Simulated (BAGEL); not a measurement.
# CH5BrSi (SMILES [H][Si]([H])(C)Br): HF/def2-SVP (density fitting with qzvpp-jkfit)

What is the vertical singlet–triplet gap of CH5BrSi at HF/def2-SVP (density fitting with qzvpp-jkfit)? 

Program for the calculation: BAGEL 1.2.2.

4 further runs of the same task are left out: 3 that didn't finish, 1 set aside as unsound or not needed. Runs told in other sessions of the task aren't counted.

## (1) The molecule

The species is CH5BrSi (8 atoms), meant as a singlet with charge 0. As SMILES, `[H][Si]([H])(C)Br`. The coordinates come from a GFN2-xTB relaxation.

Bond lengths: Si1–C4 1.888 Å, Si1–Br8 2.225 Å, Si1–H2 1.456 Å, Si1–H3 1.456 Å, C4–H5 1.086 Å, C4–H6 1.088 Å, C4–H7 1.088 Å. Some angles: C4–Si1–Br8 107.4°, Si1–C4–H5 111.0°, Si1–C4–H6 111.4°, Si1–C4–H7 111.2°, H2–Si1–C4 112.9°, H2–Si1–Br8 104.8°, H3–Si1–C4 112.9°, H3–Si1–Br8 105.0°, H5–C4–H6 107.8°, H5–C4–H7 107.7°.

## (2) A single-point energy at HF/def2-SVP (density fitting with qzvpp-jkfit)

The input, calc.json:

```json
{ "bagel": [

{
  "title": "molecule",
  "basis": "svp",
  "df_basis": "qzvpp-jkfit",
  "angstrom": true,
  "geometry": [
    { "atom": "Si", "xyz": [    0.502550,   -0.619000,    0.360310 ] },
    { "atom": "H", "xyz": [    0.454730,   -0.720240,    1.812290 ] },
    { "atom": "H", "xyz": [    1.852830,   -0.738230,   -0.171110 ] },
    { "atom": "C", "xyz": [   -0.417350,    0.890380,   -0.302810 ] },
    { "atom": "H", "xyz": [    0.023680,    1.809870,    0.070730 ] },
    { "atom": "H", "xyz": [   -1.463940,    0.879390,   -0.006670 ] },
    { "atom": "H", "xyz": [   -0.385230,    0.925300,   -1.390100 ] },
    { "atom": "Br", "xyz": [   -0.567270,   -2.427470,   -0.372630 ] }
  ]
},
{
  "title": "hf"
},
{
  "title": "print",
  "file": "orbitals.molden",
  "orbitals": true
}

]}
```

Run with:

```bash
BAGEL_NUM_THREADS=1 BAGEL calc.json > calc.out
```

Output:

```text
* using 1 threads per process

  ===============================================================
  ===============================================================

  *** Geometry ***

  { "atom" : "Si", "xyz" : [      0.949682,     -1.169740,      0.680887 ] },
  { "atom" : "H", "xyz" : [      0.859315,     -1.361056,      3.424732 ] },
  { "atom" : "H", "xyz" : [      3.501341,     -1.395053,     -0.323351 ] },
  { "atom" : "C", "xyz" : [     -0.788677,      1.682574,     -0.572228 ] },
  { "atom" : "H", "xyz" : [      0.044749,      3.420159,      0.133660 ] },
  { "atom" : "H", "xyz" : [     -2.766446,      1.661806,     -0.012604 ] },
  { "atom" : "H", "xyz" : [     -0.727979,      1.748564,     -2.626908 ] },
  { "atom" : "Br", "xyz" : [     -1.071985,     -4.587253,     -0.704169 ] },

  Number of auxiliary basis functions:      559

  Since a DF basis is specified, we compute 2- and 3-index integrals:
    o Being stored without compression. Storage requirement is 0.035 GB

  Number of basis functions:       89
  Number of electrons      :       60

    * METHOD: MOLECULE                             0.34

  *** RHF ***

  === Nuclear Repulsion ===
   233.2049992172

      * DIIS with orbital gradients will be used.

  === RHF iteration (svp) ===
      0      -2901.65736336          0.01168284           0.13
      1      -2901.73514930          0.00488521           0.13
      2      -2901.74779552          0.00100652           0.13
      3      -2901.74861200          0.00012166           0.13
      4      -2901.74862297          0.00003403           0.13
      5      -2901.74862410          0.00000838           0.13
      6      -2901.74862417          0.00000206           0.13
      7      -2901.74862417          0.00000057           0.13
      8      -2901.74862417          0.00000022           0.13
      9      -2901.74862417          0.00000005           0.13
     10      -2901.74862417          0.00000001           0.13
     11      -2901.74862417          0.00000000           0.13
    * SCF iteration converged.

    * Permanent dipole moment:
           (   -0.269151,    -0.870865,    -0.178255) a.u.

    * METHOD: HF                                   1.84

    * METHOD: PRINT                                0.02

  ===============================================================
```

Run time: 2.3 s. Hardware: 1 thread of Arm Neoverse V1, shared host.

## (3) The triplet

The input, calc.json:

```json
{ "bagel" : [

{
  "title" : "molecule",
  "basis" : "svp",
  "df_basis" : "qzvpp-jkfit",
  "angstrom" : true,
  "geometry" : [
    { "atom" : "Si", "xyz" : [    0.502550,   -0.619000,    0.360310 ] },
    { "atom" : "H", "xyz" : [    0.454730,   -0.720240,    1.812290 ] },
    { "atom" : "H", "xyz" : [    1.852830,   -0.738230,   -0.171110 ] },
    { "atom" : "C", "xyz" : [   -0.417350,    0.890380,   -0.302810 ] },
    { "atom" : "H", "xyz" : [    0.023680,    1.809870,    0.070730 ] },
    { "atom" : "H", "xyz" : [   -1.463940,    0.879390,   -0.006670 ] },
    { "atom" : "H", "xyz" : [   -0.385230,    0.925300,   -1.390100 ] },
    { "atom" : "Br", "xyz" : [   -0.567270,   -2.427470,   -0.372630 ] }
  ]
},
{
  "title" : "uhf",
  "nopen" : 2
},
{
  "title" : "print",
  "file" : "orbitals.molden",
  "orbitals" : true
}

]}
```

Run with:

```bash
BAGEL_NUM_THREADS=1 BAGEL calc.json > calc.out
```

Output:

```text
* using 1 threads per process

  ===============================================================
  ===============================================================

  *** Geometry ***

  { "atom" : "Si", "xyz" : [      0.949682,     -1.169740,      0.680887 ] },
  { "atom" : "H", "xyz" : [      0.859315,     -1.361056,      3.424732 ] },
  { "atom" : "H", "xyz" : [      3.501341,     -1.395053,     -0.323351 ] },
  { "atom" : "C", "xyz" : [     -0.788677,      1.682574,     -0.572228 ] },
  { "atom" : "H", "xyz" : [      0.044749,      3.420159,      0.133660 ] },
  { "atom" : "H", "xyz" : [     -2.766446,      1.661806,     -0.012604 ] },
  { "atom" : "H", "xyz" : [     -0.727979,      1.748564,     -2.626908 ] },
  { "atom" : "Br", "xyz" : [     -1.071985,     -4.587253,     -0.704169 ] },

  Number of auxiliary basis functions:      559

  Since a DF basis is specified, we compute 2- and 3-index integrals:
    o Being stored without compression. Storage requirement is 0.035 GB

  Number of basis functions:       89
  Number of electrons      :       60

    * METHOD: MOLECULE                             0.33

  *** Open-shell HF ***

  === Nuclear Repulsion ===
   233.2049992172

      * DIIS with orbital gradients will be used.

  === UHF iteration (svp) ===
      0      -2901.24469645          0.02650056           0.22
      1      -2901.38432133          0.01698511           0.23
      2      -2901.43219563          0.00769641           0.21
      3      -2901.45020458          0.00229032           0.22
      4      -2901.46422265          0.00155282           0.21
      5      -2901.47370739          0.00109908           0.22
      6      -2901.47978785          0.00066740           0.21
      7      -2901.48182528          0.00039885           0.22
      8      -2901.48276125          0.00022570           0.21
      9      -2901.48311850          0.00011760           0.22
     10      -2901.48319106          0.00005697           0.21
     11      -2901.48320856          0.00002666           0.22
     12      -2901.48321337          0.00001377           0.22
     13      -2901.48321477          0.00000640           0.22
     14      -2901.48321499          0.00000337           0.22
     15      -2901.48321507          0.00000170           0.22
     16      -2901.48321509          0.00000093           0.21
     17      -2901.48321509          0.00000068           0.22
     18      -2901.48321509          0.00000053           0.22
     19      -2901.48321509          0.00000040           0.21
     20      -2901.48321510          0.00000030           0.22
     21      -2901.48321510          0.00000022           0.22
     22      -2901.48321510          0.00000019           0.22
     23      -2901.48321510          0.00000016           0.23
     24      -2901.48321510          0.00000014           0.23
     25      -2901.48321510          0.00000014           0.23
     26      -2901.48321510          0.00000014           0.23
     27      -2901.48321510          0.00000014           0.22
     28      -2901.48321510          0.00000014           0.21
     29      -2901.48321510          0.00000013           0.22
     30      -2901.48321510          0.00000013           0.22
     31      -2901.48321510          0.00000013           0.21
     32      -2901.48321510          0.00000012           0.22
     33      -2901.48321510          0.00000012           0.21
     34      -2901.48321510          0.00000011           0.22
     35      -2901.48321511          0.00000009           0.21
     36      -2901.48321511          0.00000007           0.21
     37      -2901.48321511          0.00000006           0.21
     38      -2901.48321511          0.00000004           0.21
     39      -2901.48321511          0.00000002           0.22
     40      -2901.48321511          0.00000001           0.22
     41      -2901.48321511          0.00000001           0.22
    * SCF iteration converged.

    * S^2 (UHF) is 2.0152

    * Permanent dipole moment:
           (    0.692495,     0.822054,     0.475769) a.u.

    * METHOD: UHF                                  9.38

    * METHOD: PRINT                                0.02

  ===============================================================
```

Wall time 9.9 s (1 thread of Arm Neoverse V1, shared host).

## (4) Results

Level: HF/def2-SVP (density fitting with qzvpp-jkfit).

| quantity | value |
| --- | --- |
| singlet: total energy | -2901.74862 Eh |
| singlet: dipole moment | 2.36 D |
| singlet: HOMO energy | -11.03 eV |
| singlet: LUMO energy | 3.88 eV |
| singlet: HOMO–LUMO gap | 14.91 eV |
| triplet: total energy | -2901.48322 Eh |
| triplet: dipole moment | 2.99 D |
| triplet: ⟨S²⟩ | 2.015 |
| vertical energy of the triplet above the singlet | 7.222 eV |

At this shape the triplet lies 7.22 eV (697 kJ/mol) above the singlet.
